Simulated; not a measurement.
# C3H12BNSi: molecular dynamics

The plan is to follow the molecule's vibrations and see whether its bonds hold. The start is relaxed first. Runs: 162 steps of 1 fs under a Langevin thermostat, set from 300 K to 900 K by a schedule; 166 steps of 0.5 fs at constant energy, with velocities drawn for 700 K; 40 steps of 2 fs under a Langevin thermostat at 500 K. SMILES of the start: B[SiH2]CNCC.

All numbers below are computed with an electronic-structure code (RKS B3LYP/STO-3G).

## (1) The starting structure

Bond lengths (14 of 17 bonds, heavy atoms first): B1–Si2 1.969 Å, Si2–C3 1.883 Å, C3–N4 1.368 Å, N4–C5 1.476 Å, C5–C6 1.548 Å, B1–H7 1.188 Å, B1–H8 1.127 Å, Si2–H9 1.495 Å, Si2–H10 1.487 Å, C3–H11 1.116 Å, C3–H12 1.131 Å, N4–H13 1.070 Å, C5–H14 1.071 Å, C5–H15 1.107 Å. Angles (14 of 30 angles, heavy atoms first): B1–Si2–C3 110.2°, Si2–C3–N4 112.4°, C3–N4–C5 115.8°, N4–C5–C6 109.7°, B1–Si2–H9 111.3°, B1–Si2–H10 107.3°, C3–Si2–H9 109.9°, C3–Si2–H10 110.7°, Si2–B1–H7 115.9°, Si2–B1–H8 119.8°, Si2–C3–H11 105.1°, Si2–C3–H12 106.7°, N4–C3–H11 112.2°, N4–C3–H12 112.6°.

The coordinates stand in the first input below.

## (2) Relaxing the start

The input, input.yaml:

```yaml
crystal:
  periodic: [false, false, false]
  atoms:
    - { symbol: B, position_ang: [0.1215, -2.3359, 2.2933] }
    - { symbol: Si, position_ang: [0.598, -0.4391, 2.0648] }
    - { symbol: C, position_ang: [0.7508, -0.0215, 0.2351] }
    - { symbol: "N", position_ang: [-0.4461, -0.1084, -0.421] }
    - { symbol: C, position_ang: [-0.4521, 0.3788, -1.8139] }
    - { symbol: C, position_ang: [-0.732, 1.9014, -1.8328] }
    - { symbol: H, position_ang: [-0.913, -2.672, 1.8144] }
    - { symbol: H, position_ang: [0.8054, -3.0193, 2.8728] }
    - { symbol: H, position_ang: [-0.4114, 0.4561, 2.7086] }
    - { symbol: H, position_ang: [1.8922, -0.2212, 2.7646] }
    - { symbol: H, position_ang: [1.1741, 1.0108, 0.206] }
    - { symbol: H, position_ang: [1.5317, -0.7193, -0.1926] }
    - { symbol: H, position_ang: [-0.8232, -1.1074, -0.4819] }
    - { symbol: H, position_ang: [0.5039, 0.1789, -2.2531] }
    - { symbol: H, position_ang: [-1.2358, -0.1334, -2.4049] }
    - { symbol: H, position_ang: [0.0716, 2.4801, -1.2818] }
    - { symbol: H, position_ang: [-1.6996, 2.1316, -1.3554] }
    - { symbol: H, position_ang: [-0.7736, 2.2512, -2.8705] }
basis:
  gaussian: { orbitals: STO-3G }
hamiltonian:
  xc: b3lyp
relax:
  f_tol: 0.02
  max_steps: 40
scf:
  lower_state_search: "off"
```

Launch:

```console
dft run input.yaml --threads 1 --pin off --max-ram 2048MiB --backend cpu --events-out ev --progress --plain --runs-dir out
```

Output, shortened:

```text
Warning: RAYON_NUM_THREADS=1 ignored (pool sized by the plan → 1); use --threads N
[...]
Functional definition: B3LYP
[...]
676 factors; integrals over basis functions are off by at most 1.6e-5 eV
[...]
mean field -13191.43593939 eV, -484.7763292962 hartree, gradient 7.9e-6 eV, S^2 0.000000; 0 other end points of the search recorded, 0 dependent functions left out
[...]
reference -13191.43617857 eV, -484.7763380858 hartree; 28, 28 occupied and 18, 18 virtual orbitals, 676 factors
relax step   1: F+E_penalty+E_count = -13191.43593939 eV  Δ(F+E_penalty+E_count) = +0.000e0 eV  max|allowed force component| = 6.382e0 eV/Å  Δτ_max = 0.0000 Å  (13 SCF iters, accepted)
[...]
relax step  13: F+E_penalty+E_count = -13192.25800518 eV  Δ(F+E_penalty+E_count) = -7.262e-4 eV  max|allowed force component| = 1.683e-1 eV/Å  Δτ_max = 0.0975 Å  (17 SCF iters, accepted)
[...]
relax step  17: F+E_penalty+E_count = -13192.25967727 eV  Δ(F+E_penalty+E_count) = -9.329e-5 eV  max|allowed force component| = 7.576e-2 eV/Å  Δτ_max = 0.0230 Å  (18 SCF iters, accepted)
relax step  18: F+E_penalty+E_count = -13192.26084117 eV  Δ(F+E_penalty+E_count) = -1.164e-3 eV  max|allowed force component| = 2.301e-2 eV/Å  Δτ_max = 0.0622 Å  (17 SCF iters, accepted)
relax step  19: F+E_penalty+E_count = -13192.26084425 eV  Δ(F+E_penalty+E_count) = -3.078e-6 eV  max|allowed force component| = 1.171e-1 eV/Å  Δτ_max = 0.0755 Å  (17 SCF iters, accepted)
```

## (3) The output, continued: start relaxed

Output, continued, shortened:

```text
relax step  20: F+E_penalty+E_count = -13192.26140638 eV  Δ(F+E_penalty+E_count) = -5.621e-4 eV  max|allowed force component| = 5.684e-2 eV/Å  Δτ_max = 0.0142 Å  (12 SCF iters, accepted)
[...]
relax step  22: F+E_penalty+E_count = -13192.26124096 eV  Δ(F+E_penalty+E_count) = +3.672e-4 eV  max|allowed force component| = 1.144e-1 eV/Å  Δτ_max = 0.0820 Å  (17 SCF iters, rejected (line search))
[...]
Atom 15 at     0.234126     2.395669    -1.495009 Å, force    -0.000084     0.000131    -0.000243 eV/Å
Atom 16 at    -1.547364     2.306533    -1.412920 Å, force    -0.000097     0.000096     0.000404 eV/Å
Atom 17 at    -0.714465     2.203884    -2.993075 Å, force     0.000084     0.000028     0.000219 eV/Å
Dipole moment:     0.203568    -0.119467    -0.116924 e Å
Checks for a lower state left out: stability, starts, cluster_reference, orbital_swaps, neighbouring_geometries, increment
```

Wall time 1.8 min (1 thread of Arm Neoverse V1, shared host); peak memory 0.14 GiB.

Step by step, one in 2:

```
step  energy from step 1 (eV)  largest force component (eV/Å)
   1                   0.0000                          6.3819
   3                  -0.6901                          1.0326
   5                  -0.7887                          0.1807
   7                  -0.7983                          0.3089
   9                  -0.8120                          0.0665
 11x                  -0.8023                          0.7664
  13                  -0.8221                          0.1683
 15x                  -0.8225                          0.1873
  17                  -0.8237                          0.0758
  19                  -0.8249                          0.1171
  21                  -0.8257                          0.0305
  23                  -0.8259                          0.0228
  25                  -0.8261                          0.0321
  27                  -0.8262                          0.0079
 29x                  -0.8262                          0.0329
  30                  -0.8262                          0.0078
```

Step 1 is the start. 5 steps were tried and not accepted (11, 15, 22, 26, 29; marked x where the table lists them).

After: Bond lengths (14 of 17 bonds, heavy atoms first): B1–Si2 1.965 Å, Si2–C3 1.895 Å, C3–N4 1.525 Å, N4–C5 1.525 Å, C5–C6 1.557 Å, B1–H7 1.174 Å, B1–H8 1.174 Å, Si2–H9 1.448 Å, Si2–H10 1.450 Å, C3–H11 1.103 Å, C3–H12 1.111 Å, N4–H13 1.063 Å, C5–H14 1.113 Å, C5–H15 1.107 Å. Angles (14 of 30 angles, heavy atoms first): B1–Si2–C3 114.1°, Si2–C3–N4 110.5°, C3–N4–C5 110.4°, N4–C5–C6 111.5°, B1–Si2–H9 110.1°, B1–Si2–H10 108.3°, C3–Si2–H9 109.2°, C3–Si2–H10 107.9°, Si2–B1–H7 122.9°, Si2–B1–H8 120.5°, Si2–C3–H11 109.3°, Si2–C3–H12 110.9°, N4–C3–H11 107.4°, N4–C3–H12 112.0°.

## (4) Run 1

162 steps of 1 fs under a Langevin thermostat, set from 300 K to 900 K by a schedule, from the relaxed start.

The input, input.yaml:

```yaml
crystal:
  periodic: [false, false, false]
  atoms:
    - { symbol: B, position_ang: [0.142603, -2.395193, 2.270163] }
    - { symbol: Si, position_ang: [0.682429, -0.512637, 2.110965] }
    - { symbol: C, position_ang: [0.713917, 0.134427, 0.329706] }
    - { symbol: "N", position_ang: [-0.643124, -0.067457, -0.337085] }
    - { symbol: C, position_ang: [-0.588195, 0.371114, -1.797017] }
    - { symbol: C, position_ang: [-0.65696, 1.920382, -1.930703] }
    - { symbol: H, position_ang: [-0.033806, -3.08976, 1.339817] }
    - { symbol: H, position_ang: [-0.004892, -2.886466, 3.326609] }
    - { symbol: H, position_ang: [-0.191459, 0.323615, 2.906138] }
    - { symbol: H, position_ang: [2.017809, -0.373733, 2.659212] }
    - { symbol: H, position_ang: [0.919237, 1.218088, 0.338225] }
    - { symbol: H, position_ang: [1.536519, -0.336977, -0.248904] }
    - { symbol: H, position_ang: [-0.753904, -1.122935, -0.397957] }
    - { symbol: H, position_ang: [0.32006, -0.003982, -2.320048] }
    - { symbol: H, position_ang: [-1.470131, -0.073171, -2.296417] }
    - { symbol: H, position_ang: [0.234126, 2.395669, -1.495009] }
    - { symbol: H, position_ang: [-1.547364, 2.306533, -1.41292] }
    - { symbol: H, position_ang: [-0.714465, 2.203884, -2.993075] }
basis:
  gaussian: { orbitals: STO-3G }
hamiltonian:
  xc: b3lyp
md:
  timestep: 1.0
  n_steps: 162
  ensemble: nvt_langevin
  temperature: 300.0
  initial_velocities: maxwell_boltzmann
  seed: 163106
  friction: 0.02
  temperature_schedule:
    - { n_steps: 40, end_temperature: 300.0 }
    - { n_steps: 121, end_temperature: 900.0 }
scf:
  lower_state_search: "off"
```

Launch:

```console
dft run input.yaml --threads 1 --pin off --max-ram 2048MiB --backend cpu --events-out ev --progress --plain --runs-dir out
```

Output, shortened:

```text
Warning: RAYON_NUM_THREADS=1 ignored (pool sized by the plan → 1); use --threads N
[...]
[... 1 set-up line as earlier in the session ...]
[...]
676 factors; integrals over basis functions are off by at most 2.2e-5 eV
[...]
mean field -13192.26217778 eV, -484.8066929969 hartree, gradient 8.1e-6 eV, S^2 0.000000; 0 other end points of the search recorded, 0 dependent functions left out
[...]
reference -13192.26242052 eV, -484.8067019173 hartree; 28, 28 occupied and 18, 18 virtual orbitals, 676 factors
[...]
md step    57: t =    57.00 fs  T =   153.4 K (target 381.8 K)  F+E_penalty+E_count = -13191.82636066 eV  E_kin = 0.356861 eV  (19 SCF iters)
[...]
md step    76: t =    76.00 fs  T =   217.8 K (target 476.0 K)  F+E_penalty+E_count = -13191.54027580 eV  E_kin = 0.506686 eV  (19 SCF iters)
md step    77: t =    77.00 fs  T =   221.2 K (target 481.0 K)  F+E_penalty+E_count = -13191.56736868 eV  E_kin = 0.514660 eV  (19 SCF iters)
md step    78: t =    78.00 fs  T =   210.8 K (target 486.0 K)  F+E_penalty+E_count = -13191.58810475 eV  E_kin = 0.490558 eV  (19 SCF iters)
```

## (5) The output, continued: dynamics from the start

The log, continued, shortened:

```text
md step    79: t =    79.00 fs  T =   232.1 K (target 490.9 K)  F+E_penalty+E_count = -13191.63062122 eV  E_kin = 0.539982 eV  (18 SCF iters)
[...]
md step   100: t =   100.00 fs  T =   289.7 K (target 595.0 K)  F+E_penalty+E_count = -13191.59428753 eV  E_kin = 0.674041 eV  (18 SCF iters)
[...]
md step   121: t =   121.00 fs  T =   440.1 K (target 699.2 K)  F+E_penalty+E_count = -13191.30252566 eV  E_kin = 1.023987 eV  (17 SCF iters)
[...]
Atom 15 at    -0.541981     2.422252    -1.113228 Å, force    -0.197833     0.166344    -0.628911 eV/Å
Atom 16 at    -1.920889     1.501859    -1.719545 Å, force    -0.580416     0.210392    -0.084092 eV/Å
Atom 17 at    -0.834624     2.274918    -2.885843 Å, force     0.321206     0.553091    -1.422616 eV/Å
Dipole moment:     0.204607    -0.193301     0.030456 e Å
Checks for a lower state left out: stability, starts, cluster_reference, orbital_swaps, neighbouring_geometries, increment
```

It took 8.7 min on 1 thread of Arm Neoverse V1, shared host; peak memory 0.11 GiB.

## (6) Frames and traces

One step in 9; energies are changes from step 0:

```
time (fs)  T (K)  potential energy change (meV/atom)
      0.0    283                                 0.0
      9.0    153                                16.0
     18.0    195                                17.5
     27.0    202                                27.8
     36.0    220                                21.2
     45.0    192                                23.2
     54.0    171                                28.3
     63.0    299                                26.1
     72.0    307                                34.2
     81.0    248                                32.8
     90.0    304                                33.1
     99.0    245                                40.8
    108.0    301                                46.1
    117.0    466                                48.5
    126.0    649                                47.2
    135.0    515                                64.7
    144.0    604                                48.8
    153.0    808                                62.7
    162.0    799                                68.3
```

time (fs), T (K) and a bar:
```
      0.0        283 ########
      7.0         86 
     14.0        174 ####
     21.0        199 #####
     28.0        179 ####
     35.0        239 ######
     42.0        152 ###
     49.0        268 ########
     56.0        152 ###
     63.0        299 #########
     70.0        405 #############
     77.0        221 ######
     85.0        297 #########
     92.0        375 ############
     99.0        245 #######
    106.0        354 ###########
    113.0        455 ###############
    120.0        445 ###############
    127.0        605 ######################
    134.0        485 #################
    141.0        586 #####################
    148.0        563 ####################
    155.0        756 ############################
    162.0        799 ##############################
```

Maxima of the velocity power spectrum (cm⁻¹, relative height; resolution about 410 cm⁻¹): 930 (100), 1540 (94), 2830 (30), 3450 (34).

## (7) Snapshots as a file

Positions (Å) and forces (eV/Å):

```xyz
18
time_fs=27.0 T=202 dE=0.5002
B     0.257   -2.374    2.367   -0.213   -0.958    0.534
Si    0.756   -0.506    2.050   -0.219    1.221    0.256
C     0.853    0.082    0.225   -0.663    0.892    0.387
N    -0.591   -0.051   -0.329    0.851   -1.139    0.046
C    -0.585    0.327   -1.811   -0.035    0.626    0.868
C    -0.677    1.891   -1.890    0.711    1.532   -1.674
H    -0.054   -3.188    1.562    0.136    0.500   -0.042
H     0.238   -2.825    3.475    0.085    0.472   -0.473
H    -0.204    0.399    2.821    1.065   -1.010   -0.940
H     2.093   -0.250    2.573   -0.229   -0.162    0.173
H     1.005    1.183    0.266    0.383   -0.320   -0.044
H     1.687   -0.342   -0.420   -0.917    0.056    0.575
H    -0.681   -1.115   -0.340   -0.433   -0.004   -0.207
H     0.300   -0.097   -2.303    0.729    0.446   -0.356
H    -1.412   -0.162   -2.334   -0.864    0.075    0.135
H     0.306    2.408   -1.655   -1.098   -0.815    0.448
H    -1.524    2.384   -1.328    0.918   -0.995   -0.115
H    -0.820    2.201   -2.957   -0.205   -0.420    0.428
18
time_fs=54.0 T=171 dE=0.5090
B     0.372   -2.327    2.391   -0.266   -1.129    0.356
Si    0.843   -0.503    2.048   -0.561    1.225    1.238
C     0.868    0.002    0.206    0.062   -0.533    0.558
N    -0.549   -0.120   -0.378    0.473   -1.246   -0.735
C    -0.556    0.336   -1.844    1.558   -0.113    0.378
C    -0.707    1.873   -1.931    1.347    0.213   -0.429
H     0.305   -3.133    1.565    0.043   -0.300   -0.628
H     0.040   -2.765    3.431    0.189    0.406    0.161
H    -0.203    0.241    2.830    0.728   -0.286   -1.002
H     2.067   -0.130    2.774   -0.203   -0.215   -0.582
H     1.137    1.042    0.205    0.049    1.336   -0.183
H     1.683   -0.482   -0.382   -0.468   -0.300    0.102
H    -0.659   -1.178   -0.563    0.052    0.312    0.782
H     0.393    0.010   -2.426   -1.365    0.400    0.782
H    -1.430   -0.169   -2.290   -0.091    0.165   -0.243
H     0.192    2.455   -1.643    0.258   -0.707   -0.381
H    -1.443    2.290   -1.263   -1.353   -0.152    0.094
H    -0.900    2.036   -2.991   -0.453    0.924   -0.269
18
time_fs=81.0 T=248 dE=0.5905
B     0.454   -2.418    2.307   -0.037    1.465   -0.480
Si    0.842   -0.433    2.047    2.193   -1.557    1.199
C     0.825   -0.016    0.226    1.588   -1.664    0.048
N    -0.508   -0.141   -0.431   -0.548   -0.882   -0.001
C    -0.397    0.283   -1.858   -1.992    1.329   -0.678
C    -0.756    1.823   -1.929    1.033    0.018   -0.450
H     0.765   -3.288    1.585    0.317    0.258   -0.324
H    -0.135   -2.789    3.215   -0.459   -0.198    0.964
H     0.178    0.558    2.833   -0.668    0.036    0.245
H     2.289   -0.315    2.563   -1.631   -0.142   -0.875
H     1.230    0.955    0.043    0.243    1.511   -0.132
H     1.576   -0.718   -0.233   -0.382    0.378   -0.003
H    -0.631   -1.179   -0.572   -0.181   -0.451    0.685
H     0.547    0.082   -2.352    1.210   -0.030   -0.157
H    -1.140   -0.326   -2.429   -0.025    0.554    0.207
H     0.114    2.451   -1.578   -0.936   -0.596   -0.004
H    -1.678    2.062   -1.365    0.391   -0.187    0.051
H    -0.919    2.092   -2.978   -0.116    0.159   -0.294
18
time_fs=108.0 T=301 dE=0.8292
B     0.519   -2.369    2.223    0.246   -0.351    1.583
Si    0.905   -0.478    2.105   -0.786    1.533    0.460
C     0.924    0.059    0.306   -0.019   -0.554   -1.026
N    -0.438   -0.145   -0.485    1.835    0.014    3.328
C    -0.346    0.283   -1.902   -1.652    0.468   -0.783
C    -0.836    1.767   -1.987    0.299    1.505   -0.678
H     1.050   -3.016    1.411   -0.341   -0.593   -0.105
H    -0.015   -2.848    3.201    0.295    0.161   -1.213
H    -0.034    0.428    2.739    0.060   -0.316    0.350
H     2.230   -0.152    2.655   -0.387   -0.347   -0.228
H     1.144    1.137    0.265    0.624   -0.146   -0.324
H     1.770   -0.620   -0.079   -0.927    1.567   -0.592
H    -0.400   -1.182   -0.442   -0.799   -1.297   -0.839
H     0.651    0.209   -2.325    0.899   -0.143   -0.557
H    -1.047   -0.377   -2.462    0.313    0.188   -0.103
H    -0.089    2.399   -1.475   -0.470   -0.118    0.892
H    -1.882    1.981   -1.642    0.981   -0.589    0.279
H    -0.775    2.241   -2.986   -0.170   -0.979   -0.446
18
time_fs=135.0 T=515 dE=1.1638
B     0.430   -2.369    2.132    2.123    0.484    0.066
Si    0.849   -0.410    2.197    0.245   -0.897   -0.609
C     1.071    0.203    0.350   -1.050    1.632    2.683
N    -0.228   -0.180   -0.332    0.522    0.278    0.286
C    -0.221    0.351   -1.732   -1.034    1.111   -2.773
C    -0.840    1.807   -2.069   -2.090   -1.431    3.929
H     1.019   -3.143    1.463   -0.402    0.261   -0.426
H    -0.106   -2.869    3.010   -1.004   -0.289    0.598
H    -0.147    0.078    3.149    0.212    0.737   -0.711
H     2.164   -0.203    2.805   -0.324   -0.260    0.037
H     1.144    1.304    0.272   -0.198    0.024    0.349
H     2.063   -0.118    0.008   -0.030   -0.984   -0.818
H    -0.127   -1.227   -0.418   -0.369   -0.307   -0.443
H     0.781    0.422   -2.135    1.213   -0.446   -0.416
H    -0.807   -0.323   -2.381    0.187   -0.470    0.071
H    -0.597    2.420   -1.186    0.854    0.765   -0.616
H    -1.958    1.727   -1.874    1.036    0.032   -1.302
H    -0.576    2.250   -3.039    0.109   -0.240    0.094
18
time_fs=162.0 T=799 dE=1.2300
B     0.312   -2.169    1.890    1.023    1.014    0.655
Si    0.906   -0.373    2.302    0.170    1.284    0.237
C     1.011    0.457    0.559   -0.333    0.543    0.476
N    -0.121   -0.004   -0.363    0.062    3.493    0.397
C    -0.075    0.406   -1.787    1.740    2.310   -2.067
C    -0.893    1.777   -1.947    1.023   -1.454    2.634
H     1.053   -2.558    1.108   -0.039   -1.333   -0.744
H    -0.577   -2.708    2.371   -0.627   -0.679   -0.029
H    -0.061    0.454    2.991    0.086   -0.138    0.277
H     2.214   -0.254    3.047   -1.102   -0.251   -0.845
H     0.950    1.606    0.801    0.098   -2.172   -1.272
H     1.974    0.195    0.077    0.318    0.550    0.078
H    -0.298   -0.976   -0.443    0.254   -3.398    0.994
H     1.000    0.484   -2.300   -1.981   -0.005    1.406
H    -0.615   -0.326   -2.393   -0.236   -0.694   -0.063
H    -0.542    2.422   -1.113   -0.198    0.166   -0.629
H    -1.921    1.502   -1.720   -0.580    0.210   -0.084
H    -0.835    2.275   -2.886    0.321    0.553   -1.423
```

On run 1: The set-point goes from 300 to 900 K in 162 fs, and the last tenth of the run averages 692 K. Such a rate, of order 10^16 K/s, is far beyond any furnace or quench, and the atoms lag the set-point. The bonds all hold.

(Part 1 of 3 ends here.)
